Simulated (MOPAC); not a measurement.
# [BF4]− (tetrafluoroborate): MNDOD

What is the adiabatic ionisation energy of [BF4]− (tetrafluoroborate) at MNDOD? 

The results are computed with MOPAC 23.2.5.

2 further runs of the same task are left out: 2 set aside as unsound or not needed.

## 1. The system as given

[BF4]− has 5 atoms, charge -1, and is taken as a singlet. SMILES: `F[B-](F)(F)F`. All atoms were displaced at random from a relaxed shape. The run starts from this shape.

Bond lengths: F1–B2 1.399 Å, B2–F3 1.397 Å, B2–F4 1.405 Å, B2–F5 1.416 Å. Angles: F1–B2–F3 110.0°, F1–B2–F4 110.5°, F1–B2–F5 108.9°, F3–B2–F4 109.4°, F3–B2–F5 109.4°, F4–B2–F5 108.7°.

## 2. A structure relaxation at MNDOD

input.mop reads:

```
EF GNORM=0.05 BONDS MULLIK CYCLES=300 DISP CHARGE=-1 MNDOD THREADS=1 AUX(PRECISION=6)
BF4

F     -0.047263    -0.038691     1.393249
B     -0.000713    -0.015618    -0.004505
F      0.938166    -0.941783    -0.465995
F     -1.261643    -0.319924    -0.543313
F      0.371530     1.282935    -0.428513
```

Run with:

```
$ mopac input.mop
```

input.out:

```text
MOPAC v23.2.5
MNDOD CALCULATION RESULTS

 *  MNDOD      - The MNDOD Hamiltonian to be used
 *
 *
 *
 *                 CHARGE ON SYSTEM = -1
 *
 *
 *
 *  EF         - USE EF ROUTINE FOR MINIMUM SEARCH
 *  THREADS=1  - MULTI-THREADING NOT USED
 *  CYCLES=    - DO A MAXIMUM OF 300 STEPS
 *  GNORM      - EXIT WHEN GRADIENT NORM DROPS BELOW 0.050
 *  AUX        - OUTPUT AUXILIARY INFORMATION
 *  DISP       - PRINT DISPERSION AND HYDROGEN BOND ENERGIES
 *  BONDS      - FINAL BOND-ORDER MATRIX TO BE PRINTED
 *  MULLIK     - THE MULLIKEN ANALYSIS TO BE PERFORMED
EF GNORM=0.05 BONDS MULLIK CYCLES=300 DISP CHARGE=-1 MNDOD THREADS=1 AUX(PRECISION=6)
 BF4

   ATOM   CHEMICAL          X               Y               Z
  NUMBER   SYMBOL      (ANGSTROMS)     (ANGSTROMS)     (ANGSTROMS)

     1       F         -0.04726300  *  -0.03869100  *   1.39324900  *
     2       B         -0.00071300  *  -0.01561800  *  -0.00450500  *
     3       F          0.93816600  *  -0.94178300  *  -0.46599500  *
     4       F         -1.26164300  *  -0.31992400  *  -0.54331300  *
     5       F          0.37153000  *   1.28293500  *  -0.42851300  *

          CARTESIAN COORDINATES

    NO.       ATOM           X           Y           Z

     1         F         -0.0473     -0.0387      1.3932
     2         B         -0.0007     -0.0156     -0.0045
     3         F          0.9382     -0.9418     -0.4660
     4         F         -1.2616     -0.3199     -0.5433
     5         F          0.3715      1.2829     -0.4285

           Empirical Formula: F4 B  =     5 atoms

      MOLECULAR POINT GROUP   :   C1

      RHF CALCULATION, NO. OF DOUBLY OCCUPIED LEVELS = 16

          Geometry optimization using EF

          DIAGONAL MATRIX USED AS START HESSIAN

 CYCLE:     1 TIME:   0.004 TIME LEFT:  2.00D  GRAD.:    51.744 HEAT: -395.2410
 CYCLE:     2 TIME:   0.004 TIME LEFT:  2.00D  GRAD.:    19.704 HEAT: -395.9462
 CYCLE:     3 TIME:   0.000 TIME LEFT:  2.00D  GRAD.:    10.967 HEAT: -396.0086
 CYCLE:     4 TIME:   0.004 TIME LEFT:  2.00D  GRAD.:     9.524 HEAT: -396.0179
 CYCLE:     5 TIME:   0.000 TIME LEFT:  2.00D  GRAD.:     6.401 HEAT: -396.0329
 CYCLE:     6 TIME:   0.004 TIME LEFT:  2.00D  GRAD.:     4.458 HEAT: -396.0373
 CYCLE:     7 TIME:   0.000 TIME LEFT:  2.00D  GRAD.:     1.295 HEAT: -396.0426
 CYCLE:     8 TIME:   0.004 TIME LEFT:  2.00D  GRAD.:     1.791 HEAT: -396.0425
 CYCLE:     9 TIME:   0.000 TIME LEFT:  2.00D  GRAD.:     0.240 HEAT: -396.0432
 CYCLE:    10 TIME:   0.000 TIME LEFT:  2.00D  GRAD.:     0.107 HEAT: -396.0433
 CYCLE:    11 TIME:   0.004 TIME LEFT:  2.00D  GRAD.:     0.047 HEAT: -396.0433

     GRADIENT =  0.04690 IS LESS THAN CUTOFF =  0.05000

 -------------------------------------------------------------------------------
 EF GNORM=0.05 BONDS MULLIK CYCLES=300 DISP CHARGE=-1 MNDOD THREADS=1 AUX(PRECISION=6)
 BF4

     GEOMETRY OPTIMISED USING EIGENVECTOR FOLLOWING (EF).
     SCF FIELD WAS ACHIEVED

                              MNDOD CALCULATION

          FINAL HEAT OF FORMATION =       -396.04327 KCAL/MOL =   -1657.04506 KJ/MOL

          TOTAL ENERGY            =     -46061.71209 KCAL/MOL = ELECTRONIC ENERGY + CORE-CORE REPULSION
          ENERGY OF ATOMS         =      45665.66882 KCAL/MOL
                              SUM =       -396.04327 KCAL/MOL
          DISPERSION ENERGY       =          0.00000 KCAL/MOL
                              SUM =       -396.04327 KCAL/MOL = FINAL HEAT OF FORMATION

          TOTAL ENERGY            =      -1997.38572 EV
          ELECTRONIC ENERGY       =      -4466.98655 EV
          CORE-CORE REPULSION     =       2469.60083 EV
          COSMO AREA              =         89.38 SQUARE ANGSTROMS
          COSMO VOLUME            =         71.68 CUBIC ANGSTROMS

          GRADIENT NORM           =          0.04690          =       0.02098 PER ATOM
          IONIZATION POTENTIAL    =          8.559257 EV
          HOMO LUMO ENERGIES (EV) =         -8.559  9.803
          NO. OF FILLED LEVELS    =         16
          MOLECULAR WEIGHT        =         86.8036         POINT GROUP:  Td

          MOLECULAR DIMENSIONS (Angstroms)

            Atom       Atom       Distance
            F     5    F     1     2.27003
            F     3    F     4     2.26993
            F     5    F     4     1.60511

          SCF CALCULATIONS        =         16

          WALL-CLOCK TIME         =      0.027 SECONDS
          COMPUTATION TIME        =      0.015 SECONDS

   ATOM   CHEMICAL          X               Y               Z
  NUMBER   SYMBOL      (ANGSTROMS)     (ANGSTROMS)     (ANGSTROMS)

     1       F         -0.05329117  *  -0.04244511  *   1.37848267  *
     2       B          0.00006900  *  -0.00613204  *  -0.01009315  *
     3       F          0.93332229  *  -0.93179993  *  -0.46229582  *
     4       F         -1.25087390  *  -0.31756008  *  -0.53008257  *
     5       F          0.37104291  *   1.26718669  *  -0.42646103  *

                             CARTESIAN COORDINATES

   1    F       -0.053291172    -0.042445107     1.378482666
   2    B        0.000068998    -0.006132038    -0.010093150
   3    F        0.933322289    -0.931799932    -0.462295822
   4    F       -1.250873903    -0.317560077    -0.530082573
   5    F        0.371042911     1.267186686    -0.426461030

           Empirical Formula: F4 B  =     5 atoms

      MOLECULAR POINT GROUP   :   Td

                  EIGENVALUES
 -41.84585 -37.31099 -37.31076 -37.31067 -14.09143 -12.35196 -12.35191 -12.35186
  -9.12653  -9.12652  -8.88238  -8.88237  -8.88231  -8.55930  -8.55927  -8.55926
   9.80262  13.24826  13.24833  13.24847

              NET ATOMIC CHARGES AND DIPOLE CONTRIBUTIONS

  ATOM NO.   TYPE          CHARGE      No. of ELECS.   s-Pop       p-Pop
    1          F          -0.343222        7.3432     1.85378     5.48944
    2          B           0.372872        2.6271     0.88845     1.73868
    3          F          -0.343221        7.3432     1.85378     5.48944
    4          F          -0.343214        7.3432     1.85377     5.48944
    5          F          -0.343216        7.3432     1.85379     5.48943
 DIPOLE           X         Y         Z       TOTAL
 POINT-CHG.     0.000     0.000    -0.000     0.000
 HYBRID         0.000     0.000     0.000     0.000
 SUM            0.000     0.000    -0.000     0.000

          ATOMIC ORBITAL ELECTRON POPULATIONS

     Atom    s        px        py        pz
    1  F   1.85378   1.96282   1.96313   1.56349
    2  B   0.88845   0.57956   0.57956   0.57956
    3  F   1.85378   1.78277   1.78568   1.92099
    4  F   1.85377   1.63883   1.94328   1.90732
    5  F   1.85379   1.93486   1.62712   1.92745

          BONDING CONTRIBUTION OF EACH M.O.

  0.9206  0.7317  0.7317  0.7317  0.7190  0.6913  0.6913  0.6913  0.0732  0.0732
  0.0732  0.0732  0.0732  0.3569  0.3569  0.3569 -2.2493 -1.6986 -1.6986 -1.6986

            (VALENCIES)   BOND ORDERS

     1  F     (0.972)     2  B 0.864     3  F 0.036     4  F 0.036     5  F 0.036

     2  B     (3.457)     1  F 0.864     3  F 0.864     4  F 0.864     5  F 0.864

     3  F     (0.972)     2  B 0.864     1  F 0.036     4  F 0.036     5  F 0.036

     4  F     (0.972)     2  B 0.864     1  F 0.036     3  F 0.036     5  F 0.036

     5  F     (0.972)     2  B 0.864     1  F 0.036     3  F 0.036     4  F 0.036

           MULLIKEN POPULATION ANALYSIS

        MULLIKEN POPULATIONS AND CHARGES

      NO.  ATOM   POPULATION      CHARGE
        1    F     7.407395     -0.407395
        2    B     2.370430      0.629570
        3    F     7.407394     -0.407394
        4    F     7.407392     -0.407392
        5    F     7.407389     -0.407389

          Chemical-Potential Equalization

          Energy                    =                  NaN   kcal/mol
          Pot(1)                    =                  NaN   eV
          Dipole correction(1)      =                  NaN   au

 *                    *
 * JOB ENDED NORMALLY *
 *                    *

 TOTAL JOB TIME:             0.03 SECONDS

 == MOPAC DONE ==
```

Wall time 0.06 s (1 thread of Intel Xeon 6975P-C (Granite Rapids), shared host).

Steps, from the record of the run:

| step | energy from the first frame kept (eV) | largest force (eV/Å) |
| --- | --- | --- |
| 0 | 0.0000 | 1.4223 |
| 1 | -0.0306 | 0.6439 |
| 2 | -0.0333 | 0.3067 |
| 3 | -0.0337 | 0.3105 |
| 4 | -0.0343 | 0.1990 |
| 5 | -0.0345 | 0.1286 |
| 6 | -0.0348 | 0.0390 |
| 7 | -0.0348 | 0.0564 |
| 8 | -0.0348 | 0.0059 |
| 9 | -0.0348 | 0.0032 |
| 10 | -0.0348 | 0.0011 |

After the run. Bond lengths: F1–B2 1.390 Å, B2–F3 1.390 Å, B2–F4 1.390 Å, B2–F5 1.390 Å. Angles: F1–B2–F3 109.5°, F1–B2–F4 109.5°, F1–B2–F5 109.5°, F3–B2–F4 109.5°, F3–B2–F5 109.5°, F4–B2–F5 109.5°.

## 3. Doublet neutral BF4: a geometry optimisation at MNDOD

job.mop reads:

```
MNDOD CYCLES=300 DISP UHF GNORM=0.05 DOUBLET AUX(PRECISION=6) THREADS=1
BF4, MNDOD

F     -0.053291 1    -0.042445 1     1.378483 1
B      0.000069 1    -0.006132 1    -0.010093 1
F      0.933322 1    -0.931800 1    -0.462296 1
F     -1.250874 1    -0.317560 1    -0.530083 1
F      0.371043 1     1.267187 1    -0.426461 1
```

Run with:

```
$ mopac job.mop
```

job.out:

```text
MOPAC v23.2.5
MNDOD CALCULATION RESULTS

 *  MNDOD      - The MNDOD Hamiltonian to be used
 *  DOUBLET    - SPIN STATE DEFINED AS A DOUBLET
 *  UHF        - UNRESTRICTED HARTREE-FOCK CALCULATION
 *  THREADS=1  - MULTI-THREADING NOT USED
 *  CYCLES=    - DO A MAXIMUM OF 300 STEPS
 *  GNORM      - EXIT WHEN GRADIENT NORM DROPS BELOW 0.050
 *  AUX        - OUTPUT AUXILIARY INFORMATION
 *  DISP       - PRINT DISPERSION AND HYDROGEN BOND ENERGIES
MNDOD CYCLES=300 DISP UHF GNORM=0.05 DOUBLET AUX(PRECISION=6) THREADS=1
 BF4, MNDOD

   ATOM   CHEMICAL          X               Y               Z
  NUMBER   SYMBOL      (ANGSTROMS)     (ANGSTROMS)     (ANGSTROMS)

     1       F         -0.05329100  *  -0.04244500  *   1.37848300  *
     2       B          0.00006900  *  -0.00613200  *  -0.01009300  *
     3       F          0.93332200  *  -0.93180000  *  -0.46229600  *
     4       F         -1.25087400  *  -0.31756000  *  -0.53008300  *
     5       F          0.37104300  *   1.26718700  *  -0.42646100  *

          CARTESIAN COORDINATES

    NO.       ATOM           X           Y           Z

     1         F         -0.0533     -0.0424      1.3785
     2         B          0.0001     -0.0061     -0.0101
     3         F          0.9333     -0.9318     -0.4623
     4         F         -1.2509     -0.3176     -0.5301
     5         F          0.3710      1.2672     -0.4265

           Empirical Formula: F4 B  =     5 atoms

      MOLECULAR POINT GROUP   :   Td

 DOUBLET STATE CALCULATION

          UHF CALCULATION, NO. OF ALPHA ELECTRONS =   16
                           NO. OF BETA  ELECTRONS =   15

          Geometry optimization using EF

          DIAGONAL MATRIX USED AS START HESSIAN

 CYCLE:     1 TIME:   0.004 TIME LEFT:  2.00D  GRAD.:   193.525 HEAT: -207.0816
 CYCLE:     2 TIME:   0.004 TIME LEFT:  2.00D  GRAD.:   249.567 HEAT: -212.7480
 CYCLE:     3 TIME:   0.000 TIME LEFT:  2.00D  GRAD.:   102.451 HEAT: -220.3109
 CYCLE:     4 TIME:   0.004 TIME LEFT:  2.00D  GRAD.:    56.801 HEAT: -221.4278
 CYCLE:     5 TIME:   0.004 TIME LEFT:  2.00D  GRAD.:    28.437 HEAT: -222.0458
 CYCLE:     6 TIME:   0.000 TIME LEFT:  2.00D  GRAD.:    11.275 HEAT: -222.2308
 CYCLE:     7 TIME:   0.004 TIME LEFT:  2.00D  GRAD.:     3.561 HEAT: -222.2929
 CYCLE:     8 TIME:   0.000 TIME LEFT:  2.00D  GRAD.:     1.593 HEAT: -222.3033
 CYCLE:     9 TIME:   0.000 TIME LEFT:  2.00D  GRAD.:     1.300 HEAT: -222.3071
 CYCLE:    10 TIME:   0.004 TIME LEFT:  2.00D  GRAD.:     1.273 HEAT: -222.3101
 CYCLE:    11 TIME:   0.004 TIME LEFT:  2.00D  GRAD.:     0.335 HEAT: -222.3116
 CYCLE:    12 TIME:   0.000 TIME LEFT:  2.00D  GRAD.:     0.168 HEAT: -222.3119
 CYCLE:    13 TIME:   0.004 TIME LEFT:  2.00D  GRAD.:     0.081 HEAT: -222.3119
 CYCLE:    14 TIME:   0.000 TIME LEFT:  2.00D  GRAD.:     0.050 HEAT: -222.3119

     GRADIENT =  0.04952 IS LESS THAN CUTOFF =  0.05000

 -------------------------------------------------------------------------------
 MNDOD CYCLES=300 DISP UHF GNORM=0.05 DOUBLET AUX(PRECISION=6) THREADS=1
 BF4, MNDOD

     GEOMETRY OPTIMISED USING EIGENVECTOR FOLLOWING (EF).
     SCF FIELD WAS ACHIEVED

                              MNDOD CALCULATION

          FINAL HEAT OF FORMATION =       -222.31193 KCAL/MOL =    -930.15312 KJ/MOL

          TOTAL ENERGY            =     -45887.98075 KCAL/MOL = ELECTRONIC ENERGY + CORE-CORE REPULSION
          ENERGY OF ATOMS         =      45665.66882 KCAL/MOL
                              SUM =       -222.31193 KCAL/MOL
          DISPERSION ENERGY       =          0.00000 KCAL/MOL
                              SUM =       -222.31193 KCAL/MOL = FINAL HEAT OF FORMATION

          TOTAL ENERGY            =      -1989.85216 EV
          ELECTRONIC ENERGY       =      -4420.90040 EV
          CORE-CORE REPULSION     =       2431.04824 EV
          COSMO AREA              =         90.79 SQUARE ANGSTROMS
          COSMO VOLUME            =         73.08 CUBIC ANGSTROMS

          GRADIENT NORM           =          0.04952          =       0.02215 PER ATOM
          IONIZATION POTENTIAL    =         15.604945 EV
          ALPHA SOMO LUMO (EV)    =        -15.610  1.006
          BETA  SOMO LUMO (EV)    =        -15.605 -5.168
          NO. OF ALPHA ELECTRONS  =         16
          NO. OF BETA  ELECTRONS  =         15
          MOLECULAR WEIGHT        =         86.8036         POINT GROUP:  C1

          MOLECULAR DIMENSIONS (Angstroms)

            Atom       Atom       Distance
            F     5    F     4     2.34044
            F     3    F     1     2.29094
            F     1    F     4     1.62786

          SCF CALCULATIONS        =         19

          WALL-CLOCK TIME         =      0.039 SECONDS
          COMPUTATION TIME        =      0.025 SECONDS

   ATOM   CHEMICAL          X               Y               Z
  NUMBER   SYMBOL      (ANGSTROMS)     (ANGSTROMS)     (ANGSTROMS)

     1       F         -0.08276872  *  -0.04805580  *   1.37892124  *
     2       B          0.18797396  *   0.04195170  *   0.06723037  *
     3       F          0.91913503  *  -0.94325013  *  -0.47667427  *
     4       F         -1.33291776  *  -0.34300446  *  -0.56312213  *
     5       F          0.35501140  *   1.27342200  *  -0.43780823  *

                             CARTESIAN COORDINATES

   1    F       -0.082768720    -0.048055801     1.378921239
   2    B        0.187973961     0.041951697     0.067230370
   3    F        0.919135032    -0.943250134    -0.476674267
   4    F       -1.332917758    -0.343004457    -0.563122133
   5    F        0.355011397     1.273422004    -0.437808231

           Empirical Formula: F4 B  =     5 atoms

      MOLECULAR POINT GROUP   :   C1

          ALPHA EIGENVALUES
 -49.78650 -46.23836 -45.60580 -45.55828 -22.49048 -21.93211 -20.25979 -20.10665
 -18.79879 -18.67004 -17.03197 -15.84368 -15.83274 -15.79859 -15.61546 -15.60970
   1.00639   3.57704   6.85507   6.88258

           BETA EIGENVALUES
 -48.89687 -45.59380 -45.56742 -42.51168 -21.83646 -20.00715 -19.54290 -18.90826
 -18.45491 -16.72701 -15.86366 -15.84243 -15.82634 -15.60841 -15.60495  -5.16760
   1.21536   3.62095   6.86994   6.89366

              NET ATOMIC CHARGES AND DIPOLE CONTRIBUTIONS

  ATOM NO.   TYPE          CHARGE      No. of ELECS.   s-Pop       p-Pop
    1          F          -0.227098        7.2271     1.84023     5.38687
    2          B           0.455248        2.5448     0.89350     1.65125
    3          F          -0.227279        7.2273     1.84002     5.38726
    4          F           0.226759        6.7732     1.94574     4.82751
    5          F          -0.227630        7.2276     1.83964     5.38799
 DIPOLE           X         Y         Z       TOTAL
 POINT-CHG.    -2.342    -0.592    -0.971     2.604
 HYBRID        -0.155    -0.040    -0.064     0.173
 SUM           -2.497    -0.632    -1.035     2.776

          ATOMIC ORBITAL ELECTRON POPULATIONS

     Atom    s        px        py        pz
    1  F   1.84023   1.89852   1.95295   1.53540
    2  B   0.89350   0.48747   0.58770   0.57608
    3  F   1.84002   1.78459   1.72305   1.87962
    4  F   1.94574   1.68394   1.92791   1.21565
    5  F   1.83964   1.90684   1.59222   1.88893

                    (SZ)    =    0.500000
                    (S**2)  =    0.751127

          ATOMIC ORBITAL SPIN POPULATIONS

    Atom   Total    s     px     py     pz
         Atomic
    1  F  0.0020 -0.000 -0.002 -0.000  0.004
    2  B -0.0094 -0.001 -0.006 -0.000 -0.002
    3  F -0.0001 -0.000 -0.002  0.002 -0.000
    4  F  1.0117  0.007  0.186  0.059  0.759
    5  F -0.0042 -0.000 -0.003 -0.001  0.000

 *                    *
 * JOB ENDED NORMALLY *
 *                    *

 TOTAL JOB TIME:             0.04 SECONDS

 == MOPAC DONE ==
```

Run time: 0.06 s. Hardware: 1 thread of Intel Xeon 6975P-C (Granite Rapids), shared host.

The path in brief:

| step | energy from the first frame kept (eV) | largest force (eV/Å) |
| --- | --- | --- |
| 0 | 0.0000 | 7.0943 |
| 1 | -0.2457 | 7.4011 |
| 2 | -0.5737 | 3.0505 |
| 3 | -0.6221 | 1.6818 |
| 4 | -0.6489 | 0.8808 |
| 5 | -0.6569 | 0.3530 |
| 6 | -0.6596 | 0.1032 |
| 7 | -0.6601 | 0.0379 |
| 8 | -0.6602 | 0.0346 |
| 9 | -0.6604 | 0.0324 |
| 10 | -0.6604 | 0.0076 |
| 11 | -0.6604 | 0.0061 |
| 12 | -0.6604 | 0.0022 |
| 13 | -0.6605 | 0.0012 |

After the run. Bond lengths: F1–B2 1.342 Å, B2–F3 1.342 Å, B2–F4 1.691 Å, B2–F5 1.341 Å. Angles: F1–B2–F3 117.2°, F1–B2–F4 99.6°, F1–B2–F5 117.0°, F3–B2–F4 99.9°, F3–B2–F5 117.0°, F4–B2–F5 100.4°.

## 4. Outcome

At MNDOD:

| quantity | value |
| --- | --- |
| run 1, MNDOD: total energy at the end | -73.40257 Eh |
| run 1, MNDOD: HOMO energy | -8.56 eV |
| run 1, MNDOD: LUMO energy | 9.80 eV |
| run 1, MNDOD: HOMO–LUMO gap | 18.36 eV |
| run 1, MNDOD: heat of formation | -396.0 kcal/mol |
| doublet neutral BF4: total energy at the end | -73.12572 Eh |
| doublet neutral BF4: dipole moment | 2.78 D |
| doublet neutral BF4: HOMO energy (over α and β) | -15.61 eV |
| doublet neutral BF4: LUMO energy (over α and β) | -5.17 eV |
| doublet neutral BF4: heat of formation | -222.3 kcal/mol |
| doublet neutral BF4: ⟨S²⟩ | 0.751 |
| adiabatic ionisation energy (to the doublet neutral, no zero-point term) | 7.534 eV |

**Reading.** The adiabatic ionisation energy (to the doublet neutral, no zero-point term) is 7.53 eV (174 kcal/mol). The optimisation (run 1, MNDOD) took 10 steps and changed the energy by -0.035 eV. The optimisation (doublet neutral BF4) took 13 steps and changed the energy by -0.660 eV.
